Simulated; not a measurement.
# H6O3Si2: molecular dynamics, part 2 of 2

The plan is to follow the molecule's vibrations and see whether its bonds hold. The start is relaxed first. Runs: 150 steps of 0.25 fs under a Langevin thermostat, set from 200 K to 600 K by a schedule; 40 steps of 3 fs at constant energy, with velocities drawn for 3000 K. SMILES of the start: O[SiH](O)O[SiH3].

RKS BHLYP-D4/STO-3G. The steps go on from the part before.

## Step 6: What the atoms did

The trajectory, every 11 steps (energies from step 0):

| time (fs) | T (K) | potential energy change (meV/atom) |
| --- | --- | --- |
| 0.0 | 182 | 0.0 |
| 2.8 | 120 | 6.2 |
| 5.5 | 115 | 9.0 |
| 8.2 | 128 | 10.9 |
| 11.0 | 148 | 11.9 |
| 13.8 | 135 | 11.9 |
| 16.5 | 185 | 10.3 |
| 19.2 | 139 | 18.1 |
| 22.0 | 121 | 24.6 |
| 24.8 | 123 | 26.0 |
| 27.5 | 138 | 28.3 |
| 30.2 | 194 | 24.2 |
| 33.0 | 269 | 21.0 |
| 35.8 | 176 | 32.3 |
| 37.5 | 275 | 28.6 |

time (fs), T (K) and a bar:
```
      0.0        182 ##############
      1.8        128 ####
      3.2        127 ####
      5.0        120 ###
      6.5        111 #
      8.2        128 ####
      9.8        120 ###
     11.5        161 ##########
     13.0        172 ############
     14.8        147 ########
     16.2        173 ############
     18.0        140 ######
     19.5        139 ######
     21.2        139 ######
     22.8        103 
     24.5        124 ####
     26.0        127 ####
     27.8        148 ########
     29.2        222 #####################
     31.0        217 ####################
     32.5        255 ##########################
     34.2        244 #########################
     35.8        176 #############
     37.5        275 ##############################
```

## Step 7: Frames from the trajectory

Extended XYZ, with forces in eV/Å:

```xyz
11
time_fs=4.8 T=125 dE=0.0723
Si   -0.039   -0.067    0.307   -0.606   -1.343   -0.110
H     0.537   -0.132    1.610    0.003    0.331    0.231
O     1.209    0.048   -0.790    0.533    0.210    0.396
H     0.875   -0.271   -1.665   -0.269   -0.208   -0.578
O    -1.071    1.209    0.161   -0.277    0.031   -0.089
Si   -2.172    1.308   -1.111    0.562    0.612    0.300
H    -3.295    0.469   -0.849   -0.289   -0.094   -0.040
H    -2.570    2.702   -1.173    0.013   -0.536   -0.097
H    -1.568    0.906   -2.356   -0.128    0.069    0.081
O    -0.847   -1.523   -0.086    0.528    0.770   -0.580
H    -1.388   -1.848    0.682   -0.070    0.159    0.485
11
time_fs=9.5 T=123 dE=0.1465
Si   -0.043   -0.067    0.315   -0.640   -1.688    0.357
H     0.553   -0.173    1.630   -0.249    0.457   -0.269
O     1.190    0.066   -0.789    0.292   -0.483   -1.565
H     0.853   -0.279   -1.696    0.308    0.447    1.273
O    -1.044    1.235    0.159   -0.544   -0.008   -0.178
Si   -2.162    1.302   -1.111    0.385   -0.971    0.527
H    -3.301    0.453   -0.818    0.252    0.302   -0.111
H    -2.554    2.649   -1.199   -0.326    0.679   -0.141
H    -1.598    0.869   -2.366   -0.041    0.087    0.170
O    -0.852   -1.532   -0.092   -0.034    0.639    0.237
H    -1.477   -1.822    0.653    0.597    0.539   -0.300
11
time_fs=14.0 T=136 dE=0.1355
Si   -0.048   -0.081    0.324   -0.121   -0.530   -0.406
H     0.529   -0.116    1.635   -0.092    0.161    0.042
O     1.181    0.087   -0.799    0.915    0.395    1.731
H     0.842   -0.244   -1.643   -0.661   -0.682   -1.764
O    -1.018    1.256    0.152   -0.622   -0.255   -0.274
Si   -2.150    1.298   -1.109   -0.173    1.086    0.573
H    -3.281    0.485   -0.782   -0.126   -0.024    0.053
H    -2.577    2.690   -1.268    0.232   -0.811    0.162
H    -1.665    0.847   -2.368    0.338   -0.164   -0.238
O    -0.851   -1.530   -0.098    0.592    0.853   -0.343
H    -1.520   -1.733    0.607   -0.282   -0.029    0.466
11
time_fs=18.8 T=134 dE=0.1981
Si   -0.049   -0.100    0.325    0.255    1.252   -0.266
H     0.484   -0.040    1.657   -0.002   -0.190   -0.084
O     1.184    0.113   -0.808   -0.615   -1.121   -1.401
H     0.764   -0.249   -1.690    0.861    0.628    1.430
O    -0.998    1.273    0.146   -0.542   -0.573   -0.312
Si   -2.142    1.304   -1.104    0.569   -0.643   -0.433
H    -3.279    0.534   -0.735   -0.289   -0.272    0.116
H    -2.584    2.624   -1.310   -0.045    0.712    0.019
H    -1.683    0.785   -2.398   -0.016    0.242    0.829
O    -0.848   -1.517   -0.106   -0.825   -0.007    0.726
H    -1.585   -1.643    0.588    0.649   -0.027   -0.622
11
time_fs=23.5 T=127 dE=0.2823
Si   -0.043   -0.120    0.326    0.325    2.453   -0.217
H     0.420   -0.012    1.682    0.212   -0.394   -0.156
O     1.182    0.122   -0.827    0.337   -0.264    1.829
H     0.733   -0.184   -1.640   -0.354   -0.467   -1.626
O    -0.986    1.277    0.142   -0.314   -0.857   -0.233
Si   -2.131    1.306   -1.101   -1.155    0.393    1.179
H    -3.314    0.565   -0.685    0.489    0.129   -0.203
H    -2.594    2.650   -1.349    0.374   -0.166    0.147
H    -1.690    0.761   -2.318    0.439   -0.389   -0.726
O    -0.852   -1.511   -0.106    0.286   -0.153   -0.474
H    -1.618   -1.584    0.515   -0.638   -0.285    0.480
11
time_fs=28.0 T=152 dE=0.2892
Si   -0.029   -0.126    0.325   -0.652    1.913   -0.301
H     0.402   -0.060    1.684    0.415   -0.256    0.041
O     1.177    0.127   -0.832   -0.610   -1.100   -1.004
H     0.677   -0.152   -1.695    1.016    0.424    1.055
O    -0.980    1.264    0.141   -0.104   -0.759    0.039
Si   -2.123    1.307   -1.091    0.194    0.513   -0.595
H    -3.283    0.616   -0.654   -0.420   -0.352   -0.001
H    -2.538    2.674   -1.370    0.401   -0.518    0.185
H    -1.653    0.695   -2.336   -0.199    0.280    0.610
O    -0.857   -1.521   -0.110   -0.972   -0.106    0.505
H    -1.699   -1.552    0.472    0.933   -0.039   -0.535
11
time_fs=32.8 T=264 dE=0.2369
Si   -0.014   -0.110    0.321   -1.276   -0.348   -0.784
H     0.437   -0.186    1.664    0.490    0.174    0.246
O     1.159    0.129   -0.837    1.207   -0.298    0.619
H     0.729   -0.089   -1.700   -0.266   -0.196   -0.653
O    -0.975    1.226    0.137   -0.464    0.134    0.378
Si   -2.116    1.308   -1.082    0.004   -1.206    0.385
H    -3.306    0.620   -0.626    0.135    0.229   -0.252
H    -2.411    2.641   -1.396   -0.185    0.908   -0.037
H    -1.655    0.665   -2.280   -0.024   -0.039   -0.052
O    -0.866   -1.530   -0.120    0.896    0.727   -0.273
H    -1.713   -1.503    0.398   -0.517   -0.084    0.422
11
time_fs=37.5 T=275 dE=0.3145
Si   -0.005   -0.095    0.315   -0.613   -2.284   -0.318
H     0.547   -0.255    1.630    0.113    0.458   -0.108
O     1.147    0.127   -0.832    1.738   -0.214   -0.488
H     0.764   -0.025   -1.740   -0.202   -0.078    0.136
O    -0.969    1.180    0.133   -1.327    1.318    0.509
Si   -2.110    1.304   -1.074    0.172    0.600   -0.071
H    -3.314    0.673   -0.624   -0.243    0.188   -0.053
H    -2.292    2.711   -1.423   -0.056   -0.736    0.330
H    -1.677    0.608   -2.245    0.033   -0.067   -0.234
O    -0.859   -1.529   -0.132    0.292    0.982    0.281
H    -1.737   -1.458    0.358    0.092   -0.167    0.017
```

Reading of run 1. Under a schedule from 200 to 600 K over 38 fs, the atoms average 218 K over the last tenth of the run. Such a rate, of order 10^16 K/s, is far beyond any furnace or quench, and the atoms lag the set-point. The bonds all hold.

## Step 8: Run 2

40 steps of 3 fs at constant energy, with velocities drawn for 3000 K, starting from the last frame of an earlier run, with new velocities.

File input.yaml:

```yaml
crystal:
  periodic: [false, false, false]
  atoms:
    - { symbol: Si, position_ang: [-0.005121, -0.09536, 0.315344] }
    - { symbol: H, position_ang: [0.547281, -0.255053, 1.630447] }
    - { symbol: O, position_ang: [1.146694, 0.126918, -0.831679] }
    - { symbol: H, position_ang: [0.764005, -0.025039, -1.739921] }
    - { symbol: O, position_ang: [-0.969334, 1.180213, 0.1333] }
    - { symbol: Si, position_ang: [-2.10954, 1.303474, -1.073973] }
    - { symbol: H, position_ang: [-3.3139, 0.672737, -0.624038] }
    - { symbol: H, position_ang: [-2.292423, 2.710497, -1.423348] }
    - { symbol: H, position_ang: [-1.677447, 0.608223, -2.244767] }
    - { symbol: O, position_ang: [-0.859408, -1.529434, -0.131819] }
    - { symbol: H, position_ang: [-1.737383, -1.458448, 0.357969] }
basis:
  gaussian: { orbitals: STO-3G }
hamiltonian:
  xc: { name: BHLYP }
  dispersion: d4
md:
  timestep: 3.0
  n_steps: 40
  ensemble: nve
  temperature: 3000.0
  initial_velocities: maxwell_boltzmann
  seed: 67114
```

Started as:

```bash
dft run input.yaml --threads 1 --pin off --max-ram 2048MiB --backend cpu --events-out ev --progress --plain --runs-dir out
```

The log of the run (excerpt; [...] marks lines left out):

```text
Warning: RAYON_NUM_THREADS=1 ignored (pool sized by the plan → 1); use --threads N
[...]
Functional definition: BHLYP
[...]
543 factors; integrals over basis functions are off by at most 9.5e-6 eV
[...]
mean field -21724.72992244 eV, -798.3690990988 hartree, gradient 2.0e-5 eV, S^2 0.000000; 0 other end points of the search recorded, 0 dependent functions left out
[...]
reference -21724.73004949 eV, -798.3691037678 hartree; 29, 29 occupied and 10, 10 virtual orbitals, 543 factors
md step     0: t =     0.00 fs  T =  3000.0 K  F+E_penalty+E_count = -21725.04701512 eV  E_kin = 3.490020 eV  conserved = -21721.55699515 eV  (21 SCF iters)
[...]
md step    10: t =    30.00 fs  T = 776453.9 K  F+E_penalty+E_count = -21692.13485468 eV  E_kin = 903.279821 eV  conserved = -20788.85503322 eV  (80 SCF iters, 183 dispersion substeps)
[...]
Atom 1 at    -0.342198    -0.734092     1.994604 Å, force    -0.767795     2.213939    -1.335645 eV/Å
Atom 2 at     0.825238     1.396950     1.909045 Å, force    11.811138     8.048946     5.333462 eV/Å
Atom 3 at   -35.685713   -42.574483   -87.726038 Å, force     0.000044     0.000158     0.000137 eV/Å
Atom 4 at    -0.951826     1.057213    -0.727805 Å, force     0.241365     0.468159     1.797608 eV/Å
Atom 5 at    -0.905433     2.001952    -2.234059 Å, force     1.476199    -1.059636     2.601234 eV/Å
Atom 6 at   -20.918247   -49.547606    73.558065 Å, force    -0.000025    -0.000017     0.000004 eV/Å
Atom 7 at    -8.565812    53.396452    -4.949808 Å, force    -0.000042    -0.000172    -0.000131 eV/Å
Atom 8 at    -2.308855     2.117238    -2.743442 Å, force    -0.365757    -0.593545     0.992648 eV/Å
Atom 9 at    20.197392    12.398662    -7.934068 Å, force     0.000012     0.000007    -0.000004 eV/Å
Atom 10 at  -295.341888  -242.575716   111.653535 Å, force     0.000026     0.000018    -0.000003 eV/Å
Dipole moment:     0.664530     0.551490     0.049292 e Å
```

Run time: 11 min. Hardware: 1 thread of Arm Neoverse V1, shared host; peak memory 0.13 GiB.

## Step 9: What the atoms did

The trajectory, every 3 steps (energies from step 0):

| time (fs) | T (K) | potential energy change (meV/atom) | total energy change (meV/atom) |
| --- | --- | --- | --- |
| 0.0 | 3000 | 0.0 | 0.00 |
| 9.0 | 38132 | 1241.7 | 4957.20 |
| 18.0 | 206524 | 2773.7 | 24298.00 |
| 27.0 | 779838 | 2595.0 | 84751.99 |
| 36.0 | 775267 | 3098.6 | 84772.11 |
| 45.0 | 773539 | 3306.2 | 84797.08 |
| 54.0 | 774498 | 3568.7 | 85160.93 |
| 63.0 | 773089 | 3725.1 | 85168.25 |
| 72.0 | 774481 | 3592.2 | 85182.64 |
| 81.0 | 990277 | 3636.8 | 108049.42 |
| 90.0 | 990090 | 3639.3 | 108032.15 |
| 99.0 | 988288 | 3837.6 | 108039.88 |
| 108.0 | 988214 | 3845.8 | 108040.19 |
| 117.0 | 988948 | 3773.1 | 108045.16 |
| 120.0 | 987671 | 3903.8 | 108040.81 |

time (fs), T (K) and a bar:
```
      0.0       3000 
      6.0      39232 #
      9.0      38132 #
     15.0      39318 #
     21.0     768474 #######################
     27.0     779838 ########################
     30.0     776454 ########################
     36.0     775267 #######################
     42.0     775066 #######################
     48.0     774114 #######################
     51.0     776509 ########################
     57.0     773313 #######################
     63.0     773089 #######################
     69.0     773275 #######################
     72.0     774481 #######################
     78.0     816060 #########################
     84.0     988574 ##############################
     90.0     990090 ##############################
     93.0     990199 ##############################
     99.0     988288 ##############################
    105.0     988481 ##############################
    111.0     988016 ##############################
    114.0     988834 ##############################
    120.0     987671 ##############################
```

Bonds that form or break, judged by distance (formed within 1.15 times the sum of covalent radii and held on average over 12 fs, broken when stretched by half; pairs already stretched at the start don't count as bonds):

| time (fs) | bond | event |
| --- | --- | --- |
| 6.0 | O3–H4 | breaks |
| 21.0 | O10–H11 | breaks |
| 24.0 | Si6–H8 | breaks |
| 30.0 | Si1–O10 | breaks |
| 54.0 | Si6–H7 | breaks |

On run 2: The temperature runs away to 990277 K: the integration has become unstable, and nothing after that is physical.

## Step 10: Outcome

This closing draws on all 2 parts.

| quantity | value |
| --- | --- |
| relaxation of the start | 17 moves, 0.248 eV lower |
| run 1: length | 150 steps of 0.25 fs |
| run 1: temperature, first and last step | 182 and 275 K |
| run 1: temperature, second half | mean 174 K, from 102 to 275 K |
| run 1: potential energy, second half | +25 meV/atom from this run's first step |
| run 1: bonds formed or broken | 0 |
| run 2: length | 40 steps of 3 fs |
| run 2: temperature, first and last step | 3000 and 987671 K |
| run 2: temperature, second half | mean 919280 K, from 773032 to 990277 K |
| run 2: potential energy, second half | +3776 meV/atom from this run's first step |
| run 2: largest change of the total energy | 108082.85 meV/atom |
| run 2: bonds formed or broken | 5 |

Mean temperatures of the second halves: 174 K, none that means anything (unstable run). Bonds changed in run 2 (an artefact of the unstable or too long step). Averages from a run of 120 fs with 11 atoms are rough. The nuclei move classically, without zero-point motion, which matters most for hydrogen. The basis is very small, so the numbers are rough.
